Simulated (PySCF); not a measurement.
# A diatomic session: CmP, part 2 of 2

PySCF 2.14.0; Cm jorge-TZP-DKH, P jorge-TZP-DKH; spin-free X2C with a Gaussian nucleus. Earlier steps stand in the parts before.

**8. M06 (hybrid meta-GGA)**

The SCF at the reference distance, 2.329 Å, printed:

```text
******** <class 'pyscf.dft.uks_symm.SymAdaptedUKS'> ********
method = SymAdaptedUKS
initial guess = minao
damping factor = 0
level_shift factor = 0
DIIS = <class 'pyscf.scf.diis.CDIIS'>
diis_start_cycle = 1
diis_space = 10
diis_damp = 0
SCF conv_tol = 1e-09
SCF conv_tol_grad = None
SCF max_cycles = 60
direct_scf = False
max_memory 7000 MB (current use 3145 MB)
number electrons alpha = 59  beta = 52
XC library pyscf.dft.libxc version 7.0.0
    S. Lehtola, C. Steigemann, M. J.T. Oliveira, and M. A.L. Marques.,  SoftwareX 7, 1–5 (2018)
XC functionals = M06
    Y. Zhao and D. G. Truhlar.,  Theor. Chem. Acc. 120, 215 (2008)
    Y. Zhao and D. G. Truhlar.,  Theor. Chem. Acc. 120, 215 (2008)
small_rho_cutoff = 0
Set gradient conv threshold to 3.16228e-05
init E= -31541.8569906295
cycle= 1 E= -31541.864679525  delta_E= -0.00769  |g|= 0.0559  |ddm|= 1.51
cycle= 2 E= -31541.8643108648  delta_E= 0.000369  |g|= 0.0495  |ddm|= 0.425
cycle= 3 E= -31541.8641111298  delta_E= 0.0002  |g|= 0.0532  |ddm|= 0.45
cycle= 4 E= -31541.8658597121  delta_E= -0.00175  |g|= 0.0105  |ddm|= 0.278
cycle= 5 E= -31541.8658998191  delta_E= -4.01e-05  |g|= 0.00446  |ddm|= 0.0759
cycle= 6 E= -31541.8659241799  delta_E= -2.44e-05  |g|= 0.00172  |ddm|= 0.0668
cycle= 7 E= -31541.8659262371  delta_E= -2.06e-06  |g|= 0.000694  |ddm|= 0.0219
cycle= 8 E= -31541.8659267088  delta_E= -4.72e-07  |g|= 0.000141  |ddm|= 0.00513
cycle= 9 E= -31541.8659267798  delta_E= -7.1e-08  |g|= 5.49e-05  |ddm|= 0.00128
cycle= 10 E= -31541.865926786  delta_E= -6.16e-09  |g|= 1.87e-05  |ddm|= 0.000593
cycle= 11 E= -31541.8659267865  delta_E= -5.24e-10  |g|= 6.59e-06  |ddm|= 0.000185
Extra cycle  E= -31541.8659267865  delta_E= 3.64e-11  |g|= 1.7e-05  |ddm|= 6.59e-05
converged SCF energy = -31541.8659267865  <S^2> = 15.793525  2S+1 = 8.0108738
```

Re = 2.337 Å, ωe = 442 cm⁻¹, ωexe = 0.554 cm⁻¹, αe = 0.000232 cm⁻¹, Be = 0.1122 cm⁻¹, De = 4.63 eV, μ = -8.70 D.

**9. B3LYP (global hybrid GGA)**

Log of the SCF at 2.329 Å:

```text
******** <class 'pyscf.dft.uks_symm.SymAdaptedUKS'> ********
method = SymAdaptedUKS
initial guess = minao
damping factor = 0
level_shift factor = 0
DIIS = <class 'pyscf.scf.diis.CDIIS'>
diis_start_cycle = 1
diis_space = 10
diis_damp = 0
SCF conv_tol = 1e-09
SCF conv_tol_grad = None
SCF max_cycles = 60
direct_scf = False
max_memory 7000 MB (current use 3147 MB)
number electrons alpha = 59  beta = 52
XC library pyscf.dft.libxc version 7.0.0
    S. Lehtola, C. Steigemann, M. J.T. Oliveira, and M. A.L. Marques.,  SoftwareX 7, 1–5 (2018)
XC functionals = B3LYP
    P. J. Stephens, F. J. Devlin, C. F. Chabalowski, and M. J. Frisch.,  J. Phys. Chem. 98, 11623 (1994)
small_rho_cutoff = 0
Set gradient conv threshold to 3.16228e-05
init E= -31542.0868139967
cycle= 1 E= -31542.0884501654  delta_E= -0.00164  |g|= 0.0214  |ddm|= 0.62
cycle= 2 E= -31542.0880671221  delta_E= 0.000383  |g|= 0.0386  |ddm|= 0.288
cycle= 3 E= -31542.0885632251  delta_E= -0.000496  |g|= 0.0158  |ddm|=  0.3
cycle= 4 E= -31542.0886694873  delta_E= -0.000106  |g|= 0.00526  |ddm|= 0.086
cycle= 5 E= -31542.0886922583  delta_E= -2.28e-05  |g|= 0.00286  |ddm|= 0.0544
cycle= 6 E= -31542.088703134  delta_E= -1.09e-05  |g|= 0.000706  |ddm|= 0.0294
cycle= 7 E= -31542.0887051183  delta_E= -1.98e-06  |g|= 0.000381  |ddm|= 0.0197
cycle= 8 E= -31542.088705831  delta_E= -7.13e-07  |g|= 0.000213  |ddm|= 0.0168
cycle= 9 E= -31542.0887061719  delta_E= -3.41e-07  |g|= 9.65e-05  |ddm|= 0.0145
cycle= 10 E= -31542.0887063733  delta_E= -2.01e-07  |g|= 4.53e-05  |ddm|= 0.0176
cycle= 11 E= -31542.0887064065  delta_E= -3.32e-08  |g|= 2.23e-05  |ddm|= 0.00905
cycle= 12 E= -31542.0887064078  delta_E= -1.29e-09  |g|= 6.14e-06  |ddm|= 0.00179
cycle= 13 E= -31542.0887064079  delta_E= -5.09e-11  |g|= 2.87e-06  |ddm|= 9.11e-05
Extra cycle  E= -31542.0887064078  delta_E= 9.46e-11  |g|= 9.72e-06  |ddm|= 6.59e-05
converged SCF energy = -31542.0887064078  <S^2> = 15.872985  2S+1 = 8.0306874
```

Re = 2.342 Å, ωe = 431 cm⁻¹, ωexe = 0.753 cm⁻¹, αe = 0.000268 cm⁻¹, Be = 0.1117 cm⁻¹, De = 4.64 eV, μ = -8.32 D. 5.4 min of CPU time for 12 points, integrals apart.

**10. LC-ωPBE**

The SCF at the reference distance, 2.329 Å, printed:

```text
******** <class 'pyscf.dft.uks_symm.SymAdaptedUKS'> ********
method = SymAdaptedUKS
initial guess = minao
damping factor = 0
level_shift factor = 0
DIIS = <class 'pyscf.scf.diis.CDIIS'>
diis_start_cycle = 1
diis_space = 10
diis_damp = 0
SCF conv_tol = 1e-09
SCF conv_tol_grad = None
SCF max_cycles = 60
direct_scf = False
max_memory 7000 MB (current use 3137 MB)
number electrons alpha = 59  beta = 52
XC library pyscf.dft.libxc version 7.0.0
    S. Lehtola, C. Steigemann, M. J.T. Oliveira, and M. A.L. Marques.,  SoftwareX 7, 1–5 (2018)
XC functionals = LC_WPBE
    O. A. Vydrov and G. E. Scuseria.,  J. Chem. Phys. 125, 234109 (2006)
small_rho_cutoff = 0
Set gradient conv threshold to 3.16228e-05
init E= -31541.8833354902
cycle= 1 E= -31541.8876077922  delta_E= -0.00427  |g|= 0.0593  |ddm|= 0.486
cycle= 2 E= -31541.8874013031  delta_E= 0.000206  |g|= 0.0691  |ddm|= 0.286
cycle= 3 E= -31541.8888170256  delta_E= -0.00142  |g|= 0.0103  |ddm|= 0.191
cycle= 4 E= -31541.8889384455  delta_E= -0.000121  |g|= 0.00419  |ddm|= 0.0729
cycle= 5 E= -31541.8890220615  delta_E= -8.36e-05  |g|= 0.00313  |ddm|= 0.094
cycle= 6 E= -31541.8890640381  delta_E= -4.2e-05  |g|= 0.00167  |ddm|= 0.0753
cycle= 7 E= -31541.8890858627  delta_E= -2.18e-05  |g|= 0.000843  |ddm|= 0.0849
cycle= 8 E= -31541.8890922162  delta_E= -6.35e-06  |g|= 0.000716  |ddm|= 0.0481
cycle= 9 E= -31541.8890940133  delta_E= -1.8e-06  |g|= 0.000579  |ddm|= 0.0148
cycle= 10 E= -31541.8891014025  delta_E= -7.39e-06  |g|= 0.000471  |ddm|= 0.078
cycle= 11 E= -31541.8891064497  delta_E= -5.05e-06  |g|= 0.000293  |ddm|= 0.0762
cycle= 12 E= -31541.8891093649  delta_E= -2.92e-06  |g|= 0.000139  |ddm|= 0.0769
cycle= 13 E= -31541.8891097917  delta_E= -4.27e-07  |g|= 4.58e-05  |ddm|= 0.0341
cycle= 14 E= -31541.8891098329  delta_E= -4.13e-08  |g|= 2.07e-05  |ddm|= 0.00967
cycle= 15 E= -31541.8891098204  delta_E= 1.26e-08  |g|= 1.32e-05  |ddm|= 0.00192
cycle= 16 E= -31541.889109821  delta_E= -6.77e-10  |g|= 7.03e-06  |ddm|= 0.000383
Extra cycle  E= -31541.8891098212  delta_E= -1.42e-10  |g|= 5.22e-06  |ddm|= 7.19e-05
converged SCF energy = -31541.8891098212  <S^2> = 15.988746  2S+1 = 8.0594656
```

Re = 2.280 Å, ωe = 463 cm⁻¹, ωexe = 1.15 cm⁻¹, αe = 0.000373 cm⁻¹, Be = 0.1179 cm⁻¹, De = 4.58 eV, μ = -9.32 D. 6.3 min of CPU time for 12 points, integrals apart.

**11. ROHF**

Log of the SCF at 2.329 Å:

```text
******** <class 'pyscf.scf.hf_symm.SymAdaptedROHF'> ********
method = SymAdaptedROHF
initial guess = minao
damping factor = 0
level_shift factor = 0
DIIS = <class 'pyscf.scf.diis.CDIIS'>
diis_start_cycle = 1
diis_space = 10
diis_damp = 0
SCF conv_tol = 1e-09
SCF conv_tol_grad = None
SCF max_cycles = 60
direct_scf = False
max_memory 7000 MB (current use 3677 MB)
num. doubly occ = 52  num. singly occ = 7
Overwritten attributes  get_occ get_j get_k get_jk get_hcore  of <class 'pyscf.scf.hf_symm.SymAdaptedROHF'>
<class 'pyscf.scf.hf_symm.SymAdaptedROHF'> does not have attributes  refdm
Set gradient conv threshold to 3.16228e-05
init E= -31532.6500629217
cycle= 1 E= -31532.6298794651  delta_E= 0.0202  |g|= 0.192  |ddm|= 2.96
cycle= 2 E= -31532.555913481  delta_E= 0.074  |g|= 0.474  |ddm|= 1.71
cycle= 3 E= -31532.6513049654  delta_E= -0.0954  |g|= 0.152  |ddm|= 0.692
cycle= 4 E= -31532.6691538078  delta_E= -0.0178  |g|= 0.05  |ddm|= 0.64
cycle= 5 E= -31532.6702020022  delta_E= -0.00105  |g|= 0.0318  |ddm|= 0.121
cycle= 6 E= -31532.6704379629  delta_E= -0.000236  |g|= 0.0108  |ddm|= 0.105
cycle= 7 E= -31532.6704786076  delta_E= -4.06e-05  |g|= 0.00665  |ddm|= 0.0664
cycle= 8 E= -31532.6705393919  delta_E= -6.08e-05  |g|= 0.0032  |ddm|= 0.0472
cycle= 9 E= -31532.6705483439  delta_E= -8.95e-06  |g|= 0.00317  |ddm|= 0.0373
cycle= 10 E= -31532.6705620922  delta_E= -1.37e-05  |g|= 0.00152  |ddm|= 0.0265
cycle= 11 E= -31532.6705705507  delta_E= -8.46e-06  |g|= 0.000841  |ddm|= 0.0642
cycle= 12 E= -31532.6705721613  delta_E= -1.61e-06  |g|= 0.000482  |ddm|= 0.0238
cycle= 13 E= -31532.6705725275  delta_E= -3.66e-07  |g|= 0.000109  |ddm|= 0.0104
cycle= 14 E= -31532.6705725454  delta_E= -1.79e-08  |g|= 5.75e-05  |ddm|= 0.00199
cycle= 15 E= -31532.6705725517  delta_E= -6.3e-09  |g|= 1.78e-05  |ddm|= 0.00104
cycle= 16 E= -31532.6705725521  delta_E= -4.37e-10  |g|= 7.3e-06  |ddm|= 0.000203
Extra cycle  E= -31532.6705725521  delta_E= 9.46e-11  |g|= 1.13e-05  |ddm|= 3.74e-05
converged SCF energy = -31532.6705725521
```

Re = 2.358 Å, ωe = 461 cm⁻¹, ωexe = 0.998 cm⁻¹, αe = 0.000261 cm⁻¹, Be = 0.1102 cm⁻¹, De = 1.70 eV, μ = -11.26 D.

**12. MP2**

Reference: ROHF; core orbitals frozen: 39.

Correlation energy (eV) along the bond:

| R (Å) | MP2 | SCS-MP2 |
| --- | --- | --- |
| 2.003 | -35.294 | -30.231 |
| 2.096 | -35.114 | -30.092 |
| 2.189 | -34.985 | -29.997 |
| 2.259 | -34.923 | -29.956 |
| 2.329 | -34.889 | -29.939 |
| 2.399 | -34.879 | -29.943 |
| 2.492 | -34.891 | -29.970 |
| 2.608 | -34.892 | -29.990 |
| 2.748 | -34.714 | -29.850 |
| 2.934 | -34.154 | -29.369 |

ROHF-MP2: Re = 2.349 Å, ωe = 413 cm⁻¹, Be = 0.1110 cm⁻¹, De = 5.05 eV.

ROHF-SCS-MP2: Re = 2.361 Å, ωe = 413 cm⁻¹, Be = 0.1099 cm⁻¹, De = 4.92 eV.

**13. The curves together**

Energy (eV) from each level's lowest point:

| R (Å) | ROHF | ROHF-MP2 | ROHF-SCS-MP2 | PBE | r²SCAN | B3LYP | PBE0 | M06 | LC-ωPBE |
| --- | --- | --- | --- | --- | --- | --- | --- | --- | --- |
| 2.003 | 2.007 | 1.602 | 1.715 | 1.396 | 1.425 | 1.576 | 1.487 | 1.586 | 1.180 |
| 2.096 | 0.975 | 0.750 | 0.822 | 0.633 | 0.637 | 0.745 | 0.674 | 0.739 | 0.462 |
| 2.189 | 0.358 | 0.262 | 0.300 | 0.200 | 0.196 | 0.258 | 0.213 | 0.250 | 0.096 |
| 2.259 | 0.108 | 0.073 | 0.091 | 0.044 | 0.039 | 0.069 | 0.047 | 0.064 | 0.000 |
| 2.329 | 0.000 | 0.000 | 0.000 | 0.000 | 0.000 | 0.000 | 0.000 | 0.000 | 0.020 |
| 2.399 | 0.008 | 0.017 | 0.004 | 0.048 | 0.053 | 0.027 | 0.049 | 0.035 | 0.128 |
| 2.492 | 0.156 | 0.154 | 0.125 | 0.222 | 0.233 | 0.178 | 0.227 | 0.204 | 0.367 |
| 2.608 | 0.493 | 0.490 | 0.442 | 0.566 | 0.579 | 0.500 | 0.576 | 0.559 | 0.778 |
| 2.748 | 1.002 | 1.177 | 1.092 | 1.093 | 1.092 | 1.003 | 1.099 | 1.118 | 1.368 |
| 2.934 | 1.676 | 2.411 | 2.246 | 1.870 | 1.823 | 1.745 | 1.852 | 1.939 | 2.197 |

The whole job (state search and all levels along the bond) took 19 min on 4 threads of Intel Xeon Platinum 8259CL @ 2.50GHz (shared host), peak memory 10 GiB.

**14. What came out**

What follows sums up all 2 parts.

Lowest PBE0 solution found, without spin–orbit coupling: ⁸Σ⁻ (octet), unpaired electrons σ ↑, π ↑↑, δ ↑↑, φ ↑↑, about 7.1 electrons in the 5f shell (Mulliken). State 2 has its PBE0 minimum 0.44 eV higher. State 3 has its PBE0 minimum 0.79 eV higher, as a spin-mixed determinant (⟨S²⟩ = 10.67), so this is no gap between pure states. The other levels ran on the lowest alone.

| level | Re (Å) | ωe (cm⁻¹) | De (eV) | μ (D) |
| --- | --- | --- | --- | --- |
| ROHF | 2.358 | 461 | 1.70 | -11.26 |
| ROHF-MP2 | 2.349 | 413 | 5.05 | n/a |
| ROHF-SCS-MP2 | 2.361 | 413 | 4.92 | n/a |
| PBE | 2.325 | 432 | 5.38 | -8.00 |
| r²SCAN | 2.321 | 438 | 5.16 | -8.42 |
| B3LYP | 2.342 | 431 | 4.64 | -8.32 |
| PBE0 | 2.326 | 441 | 4.75 | -8.57 |
| M06 | 2.337 | 442 | 4.63 | -8.70 |
| LC-ωPBE | 2.280 | 463 | 4.58 | -9.32 |

De is counted to Cm + P in their ground configurations. A positive dipole means Cm(−)P(+).

Time per point (s) on 4 threads of Intel Xeon Platinum 8259CL at 2.50GHz, shared host (CPU time, shared integrals of 9.5 s apart; correlated levels include their reference); the times are rough: ROHF 25, ROHF-MP2 37, ROHF-SCS-MP2 37, PBE 22, r²SCAN 18, B3LYP 27, PBE0 27, M06 27, LC-ωPBE 32.

**Reading.** The methods spread over 0.081 Å in bond length, from LC-ωPBE to ROHF-SCS-MP2. Among the levels with a De in the table, it runs from 1.70 eV (ROHF) to 5.38 eV (PBE).

Correlated steps freeze 39 core orbitals. These are scalar-relativistic numbers at best; spin–orbit coupling would shift them, the dissociation energy most. With d or f electrons several states lie close, and the lowest PBE0 determinant need not be the measured ground state. With spin–orbit coupling the term label itself may not hold.
